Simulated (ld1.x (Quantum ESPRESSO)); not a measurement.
**Europium: generating and testing a PAW potential**

Task: generate the file, and judge it by its errors in other configurations, its logarithmic derivatives, its ghosts and its cutoff.

Method: ld1.x (Quantum ESPRESSO) 7.5, PBE, scalar-relativistic.

### 1 Starting point

Typed settings, in words:

- element: europium (Eu, Z = 63)
- type: PAW
- frozen core: [Kr] 4d10
- valence charge: 17
- reference configuration: 4f7 5s2 5p6 5d0 6s2 6p0
- partial waves: 5s (bound): rcut 2.15, rcutus 2.70 bohr; 6s (bound): rcut 2.15, rcutus 2.70 bohr; 5p (bound): rcut 2.45, rcutus 3.40 bohr; 6p (bound, empty): rcut 2.45, rcutus 3.40 bohr; 5d (bound, empty): rcut 3.20, rcutus 3.40 bohr; 5d channel at 1.2 Ry: rcut 3.20, rcutus 3.40 bohr; 4f (bound): rcut 0.95, rcutus 1.05 bohr; 4f channel at 0.3 Ry: rcut 0.95, rcutus 1.05 bohr
- local potential: all-electron potential smoothed inside 2.00 bohr (lloc = -1)
- core correction: Bessel-smoothed model core inside 0.50 bohr
- augmentation charge: BG, radius 0.75 bohr

An earlier all-electron run gives the scale for the radii.

All-electron outer shells of the reference configuration (PBE, scalar-relativistic, ld1.x):

| shell | level (eV) | outermost node (bohr) | outermost maximum (bohr) |
| --- | --- | --- | --- |
| 4p | -258.32 | 0.30 | 0.55 |
| 4d | -134.83 | 0.27 | 0.57 |
| 5s | -44.66 | 0.67 | 1.23 |
| 5p | -23.77 | 0.72 | 1.41 |
| 6s | -3.62 | 1.67 | 3.60 |
| 4f | -2.72 | – | 0.60 |
| 5d | -1.56 | 0.82 | 2.16 |
| 6p | -1.20 | 2.02 | 4.93 |

### 2 The generation run

The input, Eu.in:

```
 &input
   title='Eu', zed=63., rel=1, dft='PBE', iswitch=3,
   config='[Xe] 4f7 5d0 6s2 6p0',
   nld=4, rlderiv=3.70, eminld=-5.0, emaxld=5.0, deld=0.02
 /
 &inputp
   pseudotype=3, lpaw=.true., tm=.true., lloc=-1, rcloc=2.00,
   nlcc=.true., new_core_ps=.true., rcore=0.50,
   which_augfun='BG', rmatch_augfun=0.75,
   file_pseudopw='Eu.UPF', file_wfcaegen='ae.wfc', file_wfcncgen='nc.wfc', file_beta='beta', file_chi='chi', file_wfcusgen='us.wfc'
 /
8
5S  1  0   2.00   0.00  2.15  2.70  0.0
6S  2  0   2.00   0.00  2.15  2.70  0.0
5P  2  1   6.00   0.00  2.45  3.40  0.0
6P  3  1   0.00   0.00  2.45  3.40  0.0
5D  3  2   0.00   0.00  3.20  3.40  0.0
5D  3  2   0.00   1.20  3.20  3.40  0.0
4F  4  3   7.00   0.00  0.95  1.05  0.0
4F  4  3   0.00   0.30  0.95  1.05  0.0
 &test
   configts(1)='4f7 5s2 5p6 5d0 6s2 6p0'
 /
```

Launch:

```console
$ ld1.x < Eu.in > Eu.out
```

The output, Eu.out (without the banner and most projector matrices):

```text
     Program LD1 v.7.5
     --------------------------- All-electron run ----------------------------

     Eu
     scalar relativistic calculation

     atomic number is 63.00
     dft =PBE   lsd =0 sic =0 latt =0  beta=0.20 tr2=1.0E-14
     Exchange-correlation= PBE
                           (   1   4   3   4   0   0   0)
     mesh =1261 r(mesh) = 100.16965 a.u. xmin = -7.00 dx = 0.01250
     1 Ry =  13.60569312 eV, c = 137.03599908

     n l     nl                  e(Ry)          e(Ha)          e(eV)
     1 0     1S 1( 2.00)     -3555.2366     -1777.6183    -48371.4578
     2 0     2S 1( 2.00)      -583.8115      -291.9057     -7943.1601
     2 1     2P 1( 6.00)      -520.1192      -260.0596     -7076.5819
     3 0     3S 1( 2.00)      -128.4701       -64.2351     -1747.9252
     3 1     3P 1( 6.00)      -108.6520       -54.3260     -1478.2859
     4 0     4S 1( 2.00)       -25.5039       -12.7520      -346.9986
     4 1     4P 1( 6.00)       -18.9862        -9.4931      -258.3200
     3 2     3D 1(10.00)       -82.1721       -41.0860     -1118.0082
     5 0     5S 1( 2.00)        -3.2828        -1.6414       -44.6643
     5 1     5P 1( 6.00)        -1.7473        -0.8736       -23.7732
     4 2     4D 1(10.00)        -9.9095        -4.9548      -134.8257
     4 3     4F 1( 7.00)        -0.1997        -0.0998        -2.7164
     5 2     5D 1( 0.00)        -0.1144        -0.0572        -1.5568
     6 0     6S 1( 2.00)        -0.2663        -0.1331        -3.6227
     6 1     6P 1( 0.00)        -0.0879        -0.0440        -1.1962

     final scf error:  7.6E-16 reached in  30 iterations

     Etot =  -21688.134433 Ry,  -10844.067217 Ha, -295082.101508 eV

     Ekin =   23237.148930 Ry,   11618.574465 Ha,  316157.517392 eV
     Encl =  -52865.583343 Ry,  -26432.791672 Ha, -719272.903739 eV
     Eh   =    8424.299131 Ry,    4212.149565 Ha,  114618.428746 eV
     Exc  =    -483.999150 Ry,    -241.999575 Ha,   -6585.143907 eV

     normalization and overlap integrals

     s(1S/1S) =  1.000000  <r> =   0.0223  <r2> =    0.0007  r(max) =   0.0142
     s(2S/2S) =  1.000000  <r> =   0.0951  <r2> =    0.0107  r(max) =   0.0806
     s(2P/2P) =  1.000000  <r> =   0.0839  <r2> =    0.0086  r(max) =   0.0652
     s(3S/3S) =  1.000000  <r> =   0.2495  <r2> =    0.0711  r(max) =   0.2275
     s(3P/3P) =  1.000000  <r> =   0.2480  <r2> =    0.0713  r(max) =   0.2247
     s(4S/4S) =  1.000000  <r> =   0.5660  <r2> =    0.3615  r(max) =   0.5256
     s(4P/4P) =  1.000000  <r> =   0.5994  <r2> =    0.4086  r(max) =   0.5526
     s(3D/3D) =  1.000000  <r> =   0.2259  <r2> =    0.0600  r(max) =   0.1839
     s(5S/5S) =  1.000000  <r> =   1.3808  <r2> =    2.1470  r(max) =   1.2298
     s(5P/5P) =  1.000000  <r> =   1.6302  <r2> =    3.0277  r(max) =   1.4111
     s(4D/4D) =  1.000000  <r> =   0.6541  <r2> =    0.4967  r(max) =   0.5737
     s(4F/4F) =  1.000000  <r> =   0.9778  <r2> =    1.3493  r(max) =   0.5956
     s(5D/5D) =  1.000000  <r> =   3.3753  <r2> =   14.4915  r(max) =   2.1584
     s(6S/6S) =  1.000000  <r> =   4.2666  <r2> =   20.7166  r(max) =   3.6034
     s(6P/6P) =  1.000000  <r> =   6.0331  <r2> =   41.9713  r(max) =   4.9252

     ------------------------ End of All-electron run ------------------------

     --------------------- Generating PAW atomic setup --------------------

      Generating local potential from pseudized AE potential:
      Matching radius rcloc =   2.0000

      Local pseudo, rcloc= 1.978 Estimated cut-off energy=     6.42 Ry

      Computing core charge for nlcc:

       r > 0.50 : true rho core
      Core charge pseudized with two Bessel functions
      Integrated core pseudo-charge :  21.01
      Wfc-us  5S rcutus= 2.669  Estimated cut-off energy=     8.09 Ry
      Wfc-us  6S rcutus= 2.669  Estimated cut-off energy=    16.49 Ry
      Wfc-us  5P rcutus= 3.428  Estimated cut-off energy=     7.60 Ry
      Wfc-us  6P rcutus= 3.428  Estimated cut-off energy=    14.24 Ry
      Wfc-us  5D rcutus= 3.428  Estimated cut-off energy=     9.70 Ry
      Wfc-us  5D rcutus= 3.428  Estimated cut-off energy=    18.50 Ry
      Wfc-us  4F rcutus= 1.059  Estimated cut-off energy=   139.75 Ry
      Wfc-us  4F rcutus= 1.059  Estimated cut-off energy=   142.55 Ry

     Required augmentation: BG   radius:    0.750000
     Message from routine us2paw:
     WARNING: using Bloechl style augmentation functions is not a good idea, as analytical overlap are not implemented in pwscf: use BESSEL or GAUSS instead.
     Message from routine us2paw:
     WARNING: using Bloechl style augmentation functions is not a good idea, as analytical overlap are not implemented in pwscf: use BESSEL or GAUSS instead.
     Message from routine us2paw:
     WARNING: using Bloechl style augmentation functions is not a good idea, as analytical overlap are not implemented in pwscf: use BESSEL or GAUSS instead.
     Message from routine us2paw:
     WARNING: using Bloechl style augmentation functions is not a good idea, as analytical overlap are not implemented in pwscf: use BESSEL or GAUSS instead.
     [... 1 repeated line left out ...]
     WARNING: using Bloechl style augmentation functions is not a good idea, as analytical overlap are not implemented in pwscf: use BESSEL or GAUSS instead.
     [... 1 repeated line left out ...]
     WARNING: using Bloechl style augmentation functions is not a good idea, as analytical overlap are not implemented in pwscf: use BESSEL or GAUSS instead.
     [... 1 repeated line left out ...]
     WARNING: using Bloechl style augmentation functions is not a good idea, as analytical overlap are not implemented in pwscf: use BESSEL or GAUSS instead.
     [... 1 repeated line left out ...]
     WARNING: using Bloechl style augmentation functions is not a good idea, as analytical overlap are not implemented in pwscf: use BESSEL or GAUSS instead.
     [... 1 repeated line left out ...]
     WARNING: using Bloechl style augmentation functions is not a good idea, as analytical overlap are not implemented in pwscf: use BESSEL or GAUSS instead.
     [... 1 repeated line left out ...]
     WARNING: using Bloechl style augmentation functions is not a good idea, as analytical overlap are not implemented in pwscf: use BESSEL or GAUSS instead.
     [... 1 repeated line left out ...]
     WARNING: using Bloechl style augmentation functions is not a good idea, as analytical overlap are not implemented in pwscf: use BESSEL or GAUSS instead.
     [... 1 repeated line left out ...]
     WARNING: using Bloechl style augmentation functions is not a good idea, as analytical overlap are not implemented in pwscf: use BESSEL or GAUSS instead.
     [... 1 repeated line left out ...]
     WARNING: using Bloechl style augmentation functions is not a good idea, as analytical overlap are not implemented in pwscf: use BESSEL or GAUSS instead.
     [... 1 repeated line left out ...]
     WARNING: using Bloechl style augmentation functions is not a good idea, as analytical overlap are not implemented in pwscf: use BESSEL or GAUSS instead.
     [... 1 repeated line left out ...]
     WARNING: using Bloechl style augmentation functions is not a good idea, as analytical overlap are not implemented in pwscf: use BESSEL or GAUSS instead.
     [... 1 repeated line left out ...]
     WARNING: using Bloechl style augmentation functions is not a good idea, as analytical overlap are not implemented in pwscf: use BESSEL or GAUSS instead.
     [... 1 repeated line left out ...]
     WARNING: using Bloechl style augmentation functions is not a good idea, as analytical overlap are not implemented in pwscf: use BESSEL or GAUSS instead.
     [... 1 repeated line left out ...]
     WARNING: using Bloechl style augmentation functions is not a good idea, as analytical overlap are not implemented in pwscf: use BESSEL or GAUSS instead.
     [... 1 repeated line left out ...]
     WARNING: using Bloechl style augmentation functions is not a good idea, as analytical overlap are not implemented in pwscf: use BESSEL or GAUSS instead.
     [... 1 repeated line left out ...]
     WARNING: using Bloechl style augmentation functions is not a good idea, as analytical overlap are not implemented in pwscf: use BESSEL or GAUSS instead.
     [... 1 repeated line left out ...]
     WARNING: using Bloechl style augmentation functions is not a good idea, as analytical overlap are not implemented in pwscf: use BESSEL or GAUSS instead.
     [... 1 repeated line left out ...]
     WARNING: using Bloechl style augmentation functions is not a good idea, as analytical overlap are not implemented in pwscf: use BESSEL or GAUSS instead.
     [... 1 repeated line left out ...]
     WARNING: using Bloechl style augmentation functions is not a good idea, as analytical overlap are not implemented in pwscf: use BESSEL or GAUSS instead.
     [... 1 repeated line left out ...]
     WARNING: using Bloechl style augmentation functions is not a good idea, as analytical overlap are not implemented in pwscf: use BESSEL or GAUSS instead.
     [... 1 repeated line left out ...]
     WARNING: using Bloechl style augmentation functions is not a good idea, as analytical overlap are not implemented in pwscf: use BESSEL or GAUSS instead.
     [... 1 repeated line left out ...]
     WARNING: using Bloechl style augmentation functions is not a good idea, as analytical overlap are not implemented in pwscf: use BESSEL or GAUSS instead.
     [... 1 repeated line left out ...]
     WARNING: using Bloechl style augmentation functions is not a good idea, as analytical overlap are not implemented in pwscf: use BESSEL or GAUSS instead.
     [... 1 repeated line left out ...]
     WARNING: using Bloechl style augmentation functions is not a good idea, as analytical overlap are not implemented in pwscf: use BESSEL or GAUSS instead.
     [... 1 repeated line left out ...]
     WARNING: using Bloechl style augmentation functions is not a good idea, as analytical overlap are not implemented in pwscf: use BESSEL or GAUSS instead.
     [... 1 repeated line left out ...]
     WARNING: using Bloechl style augmentation functions is not a good idea, as analytical overlap are not implemented in pwscf: use BESSEL or GAUSS instead.
     Gaussians generated with zeta:    60.062500

     Estimated PAW energy = -641.978197 Ryd

     The PAW screened D coefficients
     2.24064     3.45800     0.00000     0.00000     0.00000     0.00000
     0.00000     0.00000
     3.45800     2.72595     0.00000     0.00000     0.00000     0.00000
     0.00000     0.00000
     0.00000     0.00000    -1.11807     0.79937     0.00000     0.00000
     0.00000     0.00000
     0.00000     0.00000     0.79937     1.09822     0.00000     0.00000
     0.00000     0.00000
     0.00000     0.00000     0.00000     0.00000    -0.02760     0.26137
     0.00000     0.00000
     0.00000     0.00000     0.00000     0.00000     0.26137    -0.14918
     0.00000     0.00000
     0.00000     0.00000     0.00000     0.00000     0.00000     0.00000
    -7.41171    -4.42580
     0.00000     0.00000     0.00000     0.00000     0.00000     0.00000
    -4.42580    -2.64556

     The PAW descreened D coefficients (US)
     4.85246   -19.50932     0.00000     0.00000     0.00000     0.00000
     0.00000     0.00000
   -19.50932   -19.47210     0.00000     0.00000     0.00000     0.00000
     0.00000     0.00000
     0.00000     0.00000    41.68099   -13.73940     0.00000     0.00000
     0.00000     0.00000
     0.00000     0.00000   -13.73940   -28.17135     0.00000     0.00000
     0.00000     0.00000
     0.00000     0.00000     0.00000     0.00000    10.08565    -6.65380
     0.00000     0.00000
     0.00000     0.00000     0.00000     0.00000    -6.65380   -31.29900
     0.00000     0.00000
     0.00000     0.00000     0.00000     0.00000     0.00000     0.00000
    12.33352     7.91148
     0.00000     0.00000     0.00000     0.00000     0.00000     0.00000
     7.91148     5.08357

     ------------------- End of pseudopotential generation -------------------

     [... the all-electron block is printed once more ...]


     Computing logarithmic derivative in   3.71781
     Computing logarithmic derivative in   3.71781
     Computing the partial wave expansion
     R is outside the sphere for l=    0 j= 0.00
     R is outside the sphere for l=    0 j= 0.00
     R is outside the sphere for l=    1 j= 0.00
     R is outside the sphere for l=    1 j= 0.00
     R is outside the sphere for l=    2 j= 0.00
     R is outside the sphere for l=    2 j= 0.00
     R is outside the sphere for l=    3 j= 0.00
     R is outside the sphere for l=    3 j= 0.00

     ---------------------- Testing the pseudopotential ----------------------

     Eu
     scalar relativistic calculation

     atomic number is 63.00   valence charge is 17.00
     dft = SLA  PW   PBX  PBC   lsd =0 sic =0 latt =0  beta=0.20 tr2=1.0E-14
     mesh =1261 r(mesh) = 100.16965 xmin = -7.00 dx = 0.01250

     n l     nl             e AE (Ry)        e PS (Ry)    De AE-PS (Ry)
     4 3     4F   1( 7.00)       -0.19965       -0.19981        0.00015
     1 0     5S   1( 2.00)       -3.28277       -3.28288        0.00011
     2 1     5P   1( 6.00)       -1.74730       -1.74740        0.00010
     3 2     5D   1( 0.00)       -0.11443       -0.11448        0.00005
     2 0     6S   1( 2.00)       -0.26626       -0.26629        0.00003
     3 1     6P   1( 0.00)       -0.08792       -0.08794        0.00002

     eps = 9.9E-15  iter = 40

     Etot =  -21688.134433 Ry,  -10844.067217 Ha, -295082.101508 eV
     Etotps =  -641.978210 Ry,    -320.989105 Ha,   -8734.558522 eV

     Ekin =     369.542036 Ry,     184.771018 Ha,    5027.875538 eV
     Encl =    -704.754980 Ry,    -352.377490 Ha,   -9588.679990 eV
     Ehrt =     177.233580 Ry,      88.616790 Ha,    2411.385696 eV
     Ecxc =    -483.998846 Ry,    -241.999423 Ha,   -6585.139766 eV
     (Ecc =     -65.181552 Ry,     -32.590776 Ha,    -886.840190 eV)

     ---------------------- End of pseudopotential test ----------------------
```

It took 1.9 s on 1 thread of Neoverse-V2, shared host. (Generation and the later configuration tests together.)

All-electron and pseudo partial waves u(r) = r·R(r), from the program's wave files:

```
r (bohr)   4f AE   4f PS
   0.170  0.2475  0.0128
   0.340  0.7631  0.1566
   0.510  1.0044  0.5015
   0.680  1.0082  0.8278
   0.850  0.9129  0.8986
   1.020  0.7939  0.7940
   1.190  0.6800  0.6800
   1.360  0.5794  0.5794
   1.530  0.4931  0.4931
   1.700  0.4202  0.4202
   1.870  0.3591  0.3591
   2.040  0.3079  0.3079
   2.210  0.2651  0.2651
   2.380  0.2292  0.2292
   2.550  0.1991  0.1991
   2.720  0.1738  0.1738
   2.890  0.1524  0.1524
   3.060  0.1342  0.1342
   3.230  0.1188  0.1188
   3.400  0.1055  0.1055
   3.570  0.0941  0.0941
   3.740  0.0841  0.0841
   3.910  0.0755  0.0755
   4.080  0.0678  0.0678
   4.250  0.0611  0.0611
   4.420  0.0551  0.0551
```

[end of part 1 of 2]
